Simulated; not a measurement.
# CO: atomisation energy from a Python script

How much energy holds CO together? Aim: an atomisation energy, for CO, run from a script. SMILES: [C-]#[O+].

Program: an electronic-structure code, driven from Python. Level of theory: CAM-B3LYP/def2-SVPD. These are calculated values, not measurements.

## 1. The system

Bond lengths: C1–O2 1.128 Å.

Input file co.xyz:

```xyz
2

C     0.56410    0.00000    0.00000
O    -0.56410    0.00000    0.00000
```

## 2. Script

The input, tae.py:

```python
from collections import Counter
import logging
import sys

import dft as az

logging.basicConfig(stream=sys.stdout, format='%(name)s: %(message)s')
logger = logging.getLogger('calc')
logger.setLevel(logging.INFO)


def energy_of(molecule, charge=0, unpaired=0):
    calc = (
        molecule.calculation()
        .basis(gaussian='def2-SVPD')
        .functional('cam_b3lyp')
        .scf(lower_state_search='standard')
    )
    if charge:
        calc = calc.charge(charge)
    if unpaired:
        calc = calc.spin('collinear', total=unpaired)
    return calc.run(threads=1, pin='off').report['free_energy_ev']


def main() -> None:
    co = az.Crystal.molecule_from_extxyz('co.xyz')

    unpaired = {'C': 2, 'O': 2}
    counts = Counter(site.symbol for site in co.cartesian_sites)
    atom_energy = {s: energy_of(az.Crystal.molecule().atom(s, (0, 0, 0)), 0, unpaired[s]) for s in counts}
    whole = energy_of(co, 0, 0)
    for s, e in atom_energy.items():
        logger.info(f'{s:2s} x{counts[s]}  {e:14.5f} eV')
    logger.info(f'CO: {whole:.5f} eV')
    split = sum(counts[s] * e for s, e in atom_energy.items()) - whole
    logger.info(f'atomisation energy (no zero-point term): {split:.3f} eV, {split / sum(counts.values()):.3f} eV an atom')


if __name__ == '__main__':
    main()
```

## 3. Running it

Run with:

```sh
$ python tae.py
```

Log:

```text
calc: C  x1     -1028.38616 eV
calc: O  x1     -2040.47849 eV
calc: CO: -3080.02597 eV
calc: atomisation energy (no zero-point term): 11.161 eV, 5.581 eV an atom
```

It took 1.4 s on 1 thread of Intel Xeon Platinum 8259CL at 2.50GHz (Skylake/Cascade Lake), shared host; peak memory 0.15 GiB.

## 4. The engine's runs

From the records of these 3 runs:

| run | system | unpaired or total moment | energy (eV) | <S²> | SCF cycles | CPU time (s) |
| --- | --- | --- | --- | --- | --- | --- |
| 1 | C | 2 | -1028.3862 | 2.00 | 11 | 0.21 |
| 2 | O | 2 | -2040.4785 | 2.00 | 11 | 0.22 |
| 3 | CO | not set | -3080.0260 | 0.00 | 13 | 0.39 |

Totals carry meaning only in balanced differences at one level of theory.

## 5. Summary of results

```
                         quantity      value
atomisation energy, no zero point  11.161 eV
                    runs compared          3
```

What this shows: Zero-point motion and spin-orbit terms of the atoms are left out, and both would lower it. 11.161 eV from the electronic energies, without the zero-point term. The geometry is a force-field or estimated start, not a minimum of this method, and the basis set is short of its limit. All parts are taken at fixed geometry, without zero-point energy.
